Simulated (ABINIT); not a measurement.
The system is NaB3.

```
CELL_PARAMETERS angstrom
3.31976 0.00000 0.00000
-1.65988 2.87500 0.00000
0.00000 0.00000 4.36925
ATOMIC_POSITIONS crystal
Na 0.00000 0.00000 0.85909
B 0.79956 0.20044 0.46547
B 0.79956 0.59913 0.46547
B 0.40087 0.20044 0.46547
```

The cell was built by a generator and needn't be a form met in nature.

Base run:

```yaml
Program: ABINIT 10.8.3 (patched build)
Functional: LDA
Potentials_or_basis: PseudoDojo NC SR LDA v0.4.1 standard
Cutoff: 1197 eV
k_mesh: 7 × 7 × 4
Occupations: fermi-dirac, width 0.05 eV
Spin: no spin polarisation
```

Its results: band gap on the k mesh none (metal or under the smearing width); pressure 57.5 GPa; largest force 17.587 eV/Å.

The run is repeated on the same cell with these changes: functional from LDA to PBE; potentials or basis from PseudoDojo NC SR LDA v0.4.1 standard to PseudoDojo NC SR PBE v0.4.1 standard; cutoff from 1197 eV to 1088 eV. What comes out?

Band gap on the k mesh none (metal or under the smearing width); pressure 64.0 GPa; largest force 18.057 eV/Å.

Caveats: the pressure on the cell as given is tens of GPa; forces of over 1 eV/Å show positions far from the minimum, so gaps and moduli don't describe the material at rest.

Wall-clock times with 4 atoms in the input: PBE single point, 41 s; LDA single point, 47 s. They ran on one thread of Arm Neoverse V1. Launch command: `abinit run.abi > log 2>&1`. Each time covers all that its run computed. The hosts were shared with other jobs.
